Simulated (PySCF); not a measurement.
# CF3InO: NMR shieldings, spin-spin couplings, relativistic core levels, part 2 of 2

PySCF 2.14.0. Atoms count from 0. Earlier steps stand in the parts before.

### Step 6. Spin-spin couplings: PBE/pcJ-1 In:dyall-v2z, non-relativistic

Job settings and geometry (Å):

```
{"job": {"kind": "hj", "xc": "PBE", "basis": {"default": "pcJ-1", "In": "dyall-v2z"}, "rel": "nr", "atoms": [0]}, "charge": 0, "multiplicity": 1}
In    -0.107850     0.276130    -0.820490
C     -0.108400    -0.016390     1.577790
O      0.343190    -0.830460     2.181580
F      1.805780     0.281120    -0.409220
F     -0.874360     1.714470    -1.899120
F     -1.058360    -1.424880    -0.630530
```

Method: PBE/pcJ-1 In:dyall-v2z indirect spin-spin coupling, non-relativistic, Gaussian nuclei, gas phase.

The log of the run:

```text
non-relativistic SCF
coarse grid: 34352 points
cycle   1  E = -6154.0139227700  dE = -1.520e+02  |g| = 7.777e+00  |ddm| = 3.070e+00
cycle   2  E = -6149.6408110890  dE =  4.373e+00  |g| = 5.844e+00  |ddm| = 4.411e+00
cycle   3  E = -6150.5418948812  dE = -9.011e-01  |g| = 4.832e+00  |ddm| = 5.463e+00
cycle   4  E = -6154.3510218404  dE = -3.809e+00  |g| = 1.176e+00  |ddm| = 3.199e+00
cycle   5  E = -6154.1668317463  dE =  1.842e-01  |g| = 1.557e+00  |ddm| = 1.330e+00
cycle   6  E = -6154.5928755174  dE = -4.260e-01  |g| = 2.150e-01  |ddm| = 6.653e-01
cycle   7  E = -6154.5971617797  dE = -4.286e-03  |g| = 1.140e-01  |ddm| = 2.032e-01
cycle   8  E = -6154.5995456496  dE = -2.384e-03  |g| = 3.956e-02  |ddm| = 8.853e-02
cycle   9  E = -6154.5997075829  dE = -1.619e-04  |g| = 2.868e-02  |ddm| = 3.755e-02
cycle  10  E = -6154.5998409426  dE = -1.334e-04  |g| = 5.230e-03  |ddm| = 1.851e-02
cycle  11  E = -6154.5998445262  dE = -3.584e-06  |g| = 1.165e-03  |ddm| = 2.997e-03
final grid: 71272 points
cycle  12  E = -6154.5999568755  dE = -4.982e-07  |g| = 2.182e-03  |ddm| = 2.059e-03
cycle  13  E = -6154.5999519869  dE =  4.889e-06  |g| = 5.651e-03  |ddm| = 3.187e-03
cycle  14  E = -6154.5999574538  dE = -5.467e-06  |g| = 9.301e-04  |ddm| = 2.502e-03
cycle  15  E = -6154.5999575599  dE = -1.061e-07  |g| = 2.549e-04  |ddm| = 4.279e-04
cycle  16  E = -6154.5999575641  dE = -4.207e-09  |g| = 2.028e-04  |ddm| = 2.815e-04
cycle  17  E = -6154.5999575701  dE = -6.017e-09  |g| = 1.258e-05  |ddm| = 1.232e-04
converged SCF energy = -6154.5999575701
two-component SCF
cycle   1  E = -6154.5999575702  dE = -6.155e+03  |FDS-SDF| = 1.258e-05
cycle   2  E = -6154.5999575701  dE =  7.549e-11  |FDS-SDF| = 1.822e-05
converged, E = -6154.5999575701

Indirect spin-spin couplings
  i        j     bonds      J/Hz   K/1e19 T2/J   anisotropy/Hz
  0 115In   1  13C    1       29.05       43.62        72.5
  0 115In   2  17O    2        3.18       -8.86        15.4
  0 115In   3  19F    1    -1620.80     -650.29      4295.8
  0 115In   4  19F    1    -1867.75     -749.37      4827.5
  0 115In   5  19F    1    -1624.90     -651.93      4309.9
```

Run time: 16 s. Hardware: 1 thread of Arm Neoverse V2, shared host; peak memory 0.85 GiB.

### Step 7. NMR shieldings: PBE/pcJ-1 In:dyall-v2z, spin-free

Job settings and geometry (Å):

```
{"job": {"kind": "hnmr", "xc": "PBE", "basis": {"default": "pcJ-1", "In": "dyall-v2z"}, "rel": "sf"}, "charge": 0, "multiplicity": 1}
In    -0.107850     0.276130    -0.820490
C     -0.108400    -0.016390     1.577790
O      0.343190    -0.830460     2.181580
F      1.805780     0.281120    -0.409220
F     -0.874360     1.714470    -1.899120
F     -1.058360    -1.424880    -0.630530
```

Level: PBE/pcJ-1 In:dyall-v2z GIAO NMR shielding, spin-free X2C, Gaussian nuclei, gas phase.

The log of the run:

```text
spin-free SCF
coarse grid: 34352 points
cycle   1  E = -6293.1214904622  dE =  3.857e-01  |g| = 1.405e+00  |ddm| = 2.651e+00
cycle   2  E = -6289.3803608572  dE =  3.741e+00  |g| = 4.660e+00  |ddm| = 3.988e+00
cycle   3  E = -6293.4126429527  dE = -4.032e+00  |g| = 5.085e-01  |ddm| = 3.220e+00
cycle   4  E = -6293.4080939299  dE =  4.549e-03  |g| = 5.745e-01  |ddm| = 6.139e-01
cycle   5  E = -6293.4601358690  dE = -5.204e-02  |g| = 1.140e-01  |ddm| = 3.139e-01
cycle   6  E = -6293.4631580548  dE = -3.022e-03  |g| = 3.257e-02  |ddm| = 9.596e-02
cycle   7  E = -6293.4632390785  dE = -8.102e-05  |g| = 2.206e-02  |ddm| = 2.396e-02
cycle   8  E = -6293.4633085579  dE = -6.948e-05  |g| = 8.265e-03  |ddm| = 1.543e-02
cycle   9  E = -6293.4633188134  dE = -1.026e-05  |g| = 1.250e-03  |ddm| = 4.796e-03
cycle  10  E = -6293.4633190659  dE = -2.525e-07  |g| = 2.409e-04  |ddm| = 7.459e-04
final grid: 71272 points
cycle  11  E = -6293.4640534180  dE = -5.721e-06  |g| = 7.776e-03  |ddm| = 1.610e-03
cycle  12  E = -6293.4640532846  dE =  1.335e-07  |g| = 9.832e-04  |ddm| = 9.848e-04
cycle  13  E = -6293.4640523105  dE =  9.740e-07  |g| = 2.620e-03  |ddm| = 2.375e-03
cycle  14  E = -6293.4640534464  dE = -1.136e-06  |g| = 1.906e-04  |ddm| = 1.708e-03
cycle  15  E = -6293.4640534527  dE = -6.269e-09  |g| = 6.839e-05  |ddm| = 1.606e-04
converged SCF energy = -6293.4640534527
check of the scalar solution
cycle   1  E = -6293.4640534526  dE = -6.293e+03  |FDS-SDF| = 6.839e-05
cycle   2  E = -6293.4640534478  dE =  4.724e-09  |FDS-SDF| = 1.835e-04
cycle   3  E = -6293.4640534533  dE = -5.512e-09  |FDS-SDF| = 1.832e-05
converged, E = -6293.4640534533

Field gradients (au) and densities at the nuclei (bohr^-3)
atom        Vxx        Vyy        Vzz        centre      nuclear mean
  0 In    -1.4878    -1.6786     3.1664     172400.427     168033.248
  1 C      0.4075     0.4217    -0.8292        127.168        127.165
  2 O      0.3362     0.3995    -0.7357        312.299        312.288
  3 F     -0.6995    -0.8843     1.5839        450.322        450.302
  4 F     -0.7720    -0.9713     1.7432        450.344        450.324
  5 F     -0.7028    -0.8857     1.5885        450.322        450.303
without picture change
  0 In                           3.4919                    362482.514

Core orbital energies (eV)
atom   shell        mean    spread
  0 In 1s       -27704.871   0.000
  0 In 2s        -4149.733   0.000
  0 In 3s         -788.760   0.000
  0 In 4s         -121.097   0.000
  0 In 2p        -3726.869   0.070
  0 In 3p         -650.002   0.208
  0 In 4p          -79.747   0.263
  0 In 3d         -433.579   0.185
  0 In 4d          -20.562   0.320

Shielding tensors (ppm)
atom      isotropic    diamagn.    paramagn.     s11        s22        s33       span
  0 In     3431.22     4993.40    -1562.18    2982.22    3597.22    3714.22     732.00
  1 C         5.15      259.59     -254.45    -127.85    -122.20     265.49     393.34
  2 O       -96.73      402.16     -498.90    -311.52    -288.96     310.28     621.80
  3 F       245.48      473.72     -228.23     116.59     215.75     404.11     287.52
  4 F       315.86      472.06     -156.20     214.66     286.25     446.67     232.01
  5 F       247.22      473.67     -226.45     118.78     218.01     404.87     286.10
```

Run time: 19 s. Hardware: 1 thread of Arm Neoverse V2, shared host; peak memory 0.85 GiB.

### Step 8. NMR shieldings: PBE/pcJ-1 In:dyall-v2z, spin-free

Job settings and geometry (Å):

```
{"job": {"kind": "hnmr", "xc": "PBE", "basis": {"default": "pcJ-1", "In": "dyall-v2z"}, "rel": "sf", "two": true}, "charge": 0, "multiplicity": 1}
In    -0.107850     0.276130    -0.820490
C     -0.108400    -0.016390     1.577790
O      0.343190    -0.830460     2.181580
F      1.805780     0.281120    -0.409220
F     -0.874360     1.714470    -1.899120
F     -1.058360    -1.424880    -0.630530
```

Level: PBE/pcJ-1 In:dyall-v2z GIAO NMR shielding, X2C without spin-orbit coupling but with the spin-dependent field terms, Gaussian nuclei, gas phase.

The log of the run:

```text
spin-free SCF
coarse grid: 34352 points
cycle   1  E = -6293.1214904622  dE =  3.857e-01  |g| = 1.405e+00  |ddm| = 2.651e+00
cycle   2  E = -6289.3803608572  dE =  3.741e+00  |g| = 4.660e+00  |ddm| = 3.988e+00
cycle   3  E = -6293.4126429527  dE = -4.032e+00  |g| = 5.085e-01  |ddm| = 3.220e+00
cycle   4  E = -6293.4080939299  dE =  4.549e-03  |g| = 5.745e-01  |ddm| = 6.139e-01
cycle   5  E = -6293.4601358690  dE = -5.204e-02  |g| = 1.140e-01  |ddm| = 3.139e-01
cycle   6  E = -6293.4631580548  dE = -3.022e-03  |g| = 3.257e-02  |ddm| = 9.596e-02
cycle   7  E = -6293.4632390785  dE = -8.102e-05  |g| = 2.206e-02  |ddm| = 2.396e-02
cycle   8  E = -6293.4633085579  dE = -6.948e-05  |g| = 8.265e-03  |ddm| = 1.543e-02
cycle   9  E = -6293.4633188134  dE = -1.026e-05  |g| = 1.250e-03  |ddm| = 4.796e-03
cycle  10  E = -6293.4633190659  dE = -2.525e-07  |g| = 2.409e-04  |ddm| = 7.459e-04
final grid: 71272 points
cycle  11  E = -6293.4640534180  dE = -5.721e-06  |g| = 7.776e-03  |ddm| = 1.610e-03
cycle  12  E = -6293.4640532846  dE =  1.335e-07  |g| = 9.832e-04  |ddm| = 9.848e-04
cycle  13  E = -6293.4640523105  dE =  9.740e-07  |g| = 2.620e-03  |ddm| = 2.375e-03
cycle  14  E = -6293.4640534464  dE = -1.136e-06  |g| = 1.906e-04  |ddm| = 1.708e-03
cycle  15  E = -6293.4640534527  dE = -6.269e-09  |g| = 6.839e-05  |ddm| = 1.606e-04
converged SCF energy = -6293.4640534527
two-component SCF
cycle   1  E = -6293.4640534521  dE = -6.293e+03  |FDS-SDF| = 6.839e-05
cycle   2  E = -6293.4640534475  dE =  4.623e-09  |FDS-SDF| = 1.835e-04
cycle   3  E = -6293.4640534528  dE = -5.339e-09  |FDS-SDF| = 1.832e-05
converged, E = -6293.4640534528

Field gradients (au) and densities at the nuclei (bohr^-3)
atom        Vxx        Vyy        Vzz        centre      nuclear mean
  0 In    -1.4878    -1.6786     3.1664     172400.427     168033.248
  1 C      0.4075     0.4217    -0.8292        127.168        127.165
  2 O      0.3362     0.3995    -0.7357        312.299        312.288
  3 F     -0.6995    -0.8843     1.5839        450.322        450.302
  4 F     -0.7720    -0.9713     1.7432        450.344        450.324
  5 F     -0.7028    -0.8857     1.5885        450.322        450.303
without picture change
  0 In                           3.4919                    362482.514

Core orbital energies (eV)
atom   shell        mean    spread
  0 In 1s       -27704.871   0.000
  0 In 2s        -4149.733   0.000
  0 In 3s         -788.760   0.000
  0 In 4s         -121.097   0.000
  0 In 2p1/2     -3726.915   0.000
  0 In 2p3/2     -3726.846   0.001
  0 In 3p1/2      -650.138   0.000
  0 In 3p3/2      -649.934   0.007
  0 In 4p1/2       -79.920   0.000
  0 In 4p3/2       -79.661   0.008
  0 In 3d3/2      -433.649   0.044
  0 In 3d5/2      -433.532   0.137
  0 In 4d3/2       -20.681   0.084
  0 In 4d5/2       -20.482   0.214

Shielding tensors (ppm)
atom      isotropic    diamagn.    paramagn.     s11        s22        s33       span
  0 In     4236.58     4602.25     -365.68    3787.39    4402.77    4519.57     732.18
  1 C         6.48      258.72     -252.24    -126.41    -120.87     266.72     393.13
  2 O       -93.59      399.98     -493.57    -308.28    -285.71     313.22     621.50
  3 F       249.94      470.58     -220.64     121.17     220.29     408.34     287.17
  4 F       320.33      468.93     -148.60     219.25     290.85     450.89     231.64
  5 F       251.67      470.53     -218.86     123.35     222.56     409.10     285.75
```

Wall time 41 s (1 thread of Arm Neoverse V2, shared host); peak memory 1 GiB.

### Step 9. Spin-spin couplings: PBE/pcJ-1 In:dyall-v2z, spin-free

Job settings and geometry (Å):

```
{"job": {"kind": "hj", "xc": "PBE", "basis": {"default": "pcJ-1", "In": "dyall-v2z"}, "rel": "sf", "atoms": [0]}, "charge": 0, "multiplicity": 1}
In    -0.107850     0.276130    -0.820490
C     -0.108400    -0.016390     1.577790
O      0.343190    -0.830460     2.181580
F      1.805780     0.281120    -0.409220
F     -0.874360     1.714470    -1.899120
F     -1.058360    -1.424880    -0.630530
```

Level: PBE/pcJ-1 In:dyall-v2z indirect spin-spin coupling, X2C without spin-orbit coupling, Gaussian nuclei, gas phase.

The log of the run:

```text
spin-free SCF
coarse grid: 34352 points
cycle   1  E = -6293.1214904622  dE =  3.857e-01  |g| = 1.405e+00  |ddm| = 2.651e+00
cycle   2  E = -6289.3803608572  dE =  3.741e+00  |g| = 4.660e+00  |ddm| = 3.988e+00
cycle   3  E = -6293.4126429527  dE = -4.032e+00  |g| = 5.085e-01  |ddm| = 3.220e+00
cycle   4  E = -6293.4080939299  dE =  4.549e-03  |g| = 5.745e-01  |ddm| = 6.139e-01
cycle   5  E = -6293.4601358690  dE = -5.204e-02  |g| = 1.140e-01  |ddm| = 3.139e-01
cycle   6  E = -6293.4631580548  dE = -3.022e-03  |g| = 3.257e-02  |ddm| = 9.596e-02
cycle   7  E = -6293.4632390785  dE = -8.102e-05  |g| = 2.206e-02  |ddm| = 2.396e-02
cycle   8  E = -6293.4633085579  dE = -6.948e-05  |g| = 8.265e-03  |ddm| = 1.543e-02
cycle   9  E = -6293.4633188134  dE = -1.026e-05  |g| = 1.250e-03  |ddm| = 4.796e-03
cycle  10  E = -6293.4633190659  dE = -2.525e-07  |g| = 2.409e-04  |ddm| = 7.459e-04
final grid: 71272 points
cycle  11  E = -6293.4640534180  dE = -5.721e-06  |g| = 7.776e-03  |ddm| = 1.610e-03
cycle  12  E = -6293.4640532846  dE =  1.335e-07  |g| = 9.832e-04  |ddm| = 9.848e-04
cycle  13  E = -6293.4640523105  dE =  9.740e-07  |g| = 2.620e-03  |ddm| = 2.375e-03
cycle  14  E = -6293.4640534464  dE = -1.136e-06  |g| = 1.906e-04  |ddm| = 1.708e-03
cycle  15  E = -6293.4640534527  dE = -6.269e-09  |g| = 6.839e-05  |ddm| = 1.606e-04
converged SCF energy = -6293.4640534527
two-component SCF
cycle   1  E = -6293.4640534521  dE = -6.293e+03  |FDS-SDF| = 6.839e-05
cycle   2  E = -6293.4640534475  dE =  4.623e-09  |FDS-SDF| = 1.835e-04
cycle   3  E = -6293.4640534528  dE = -5.339e-09  |FDS-SDF| = 1.832e-05
converged, E = -6293.4640534528

Indirect spin-spin couplings
  i        j     bonds      J/Hz   K/1e19 T2/J   anisotropy/Hz
  0 115In   1  13C    1      -28.96      -43.49        89.6
  0 115In   2  17O    2        7.15      -19.91        22.8
  0 115In   3  19F    1    -2319.14     -930.47      5805.6
  0 115In   4  19F    1    -2696.97    -1082.06      6543.1
  0 115In   5  19F    1    -2325.11     -932.87      5826.9
```

Run time: 33 s. Hardware: 1 thread of Arm Neoverse V2, shared host; peak memory 0.89 GiB.

### Step 10. Shieldings side by side

| run | In0 | F4 | F5 | F3 | O2 | C1 | time |
| --- | --- | --- | --- | --- | --- | --- | --- |
| step 2, PBE/pcJ-1 In:dyall-v2z, spin–orbit | 4252.3 | 323.5 | 255.1 | 253.3 | -93.7 | 4.2 | 89 s |
| step 5, PBE/pcJ-1 In:dyall-v2z, non-relativistic | 3394.4 | 351.7 | 282.5 | 280.6 | -98.1 | 5.1 | 16 s |
| step 7, PBE/pcJ-1 In:dyall-v2z, spin-free | 3431.2 | 315.9 | 247.2 | 245.5 | -96.7 | 5.1 | 19 s |
| step 8, PBE/pcJ-1 In:dyall-v2z, spin-free with spin-dependent field terms | 4236.6 | 320.3 | 251.7 | 249.9 | -93.6 | 6.5 | 41 s |

### Step 11. Summary of results

What follows sums up all 2 parts.

| quantity | value |
| --- | --- |
| energy from spin-orbit coupling (step 2, PBE/pcJ-1 In:dyall-v2z, spin–orbit) | -0.7323 Eh |
| shieldings (step 2, PBE/pcJ-1 In:dyall-v2z, spin–orbit) | In0 4252.3, C1 4.2, O2 -93.7, F3 253.3, F4 323.5, F5 255.1 ppm |
| surface potential, least and greatest | -1.15 V and 3.07 V |
| energy from spin-orbit coupling (step 3, PBE/pcJ-1 In:dyall-v2z, spin–orbit) | -0.7323 Eh |
| largest reduced coupling (step 3, PBE/pcJ-1 In:dyall-v2z, spin–orbit) | In0–F4: J = -2652.0 Hz, K = -1064·10¹⁹ T²/J |
| shieldings (step 5, PBE/pcJ-1 In:dyall-v2z, non-relativistic) | In0 3394.4, C1 5.1, O2 -98.1, F3 280.6, F4 351.7, F5 282.5 ppm |
| largest reduced coupling (step 6, PBE/pcJ-1 In:dyall-v2z, non-relativistic) | In0–F4: J = -1867.8 Hz, K = -749·10¹⁹ T²/J |
| shieldings (step 7, PBE/pcJ-1 In:dyall-v2z, spin-free) | In0 3431.2, C1 5.1, O2 -96.7, F3 245.5, F4 315.9, F5 247.2 ppm |
| shieldings (step 8, PBE/pcJ-1 In:dyall-v2z, spin-free with spin-dependent field terms) | In0 4236.6, C1 6.5, O2 -93.6, F3 249.9, F4 320.3, F5 251.7 ppm |
| largest reduced coupling (step 9, PBE/pcJ-1 In:dyall-v2z, spin-free) | In0–F4: J = -2697.0 Hz, K = -1082·10¹⁹ T²/J |
| runs | 1 failed, 0 ended on unsound input |

**Reading.** In step 2, In0 has the widest tensor, 729 ppm. By nearest atom (PBE/dyall-v2z+pcJ-1), the HOMO sits on F4 67 %; F3, F5 about 15 % each and the LUMO on C1 33 %; In0 22 %. Couplings to heavy atoms from non-relativistic runs lack large relativistic terms. In0 moves most between the runs, by 858 ppm; the labels say what changes from run to run. The geometry comes from tight binding, which is rough for metal atoms, and these values hang on it.
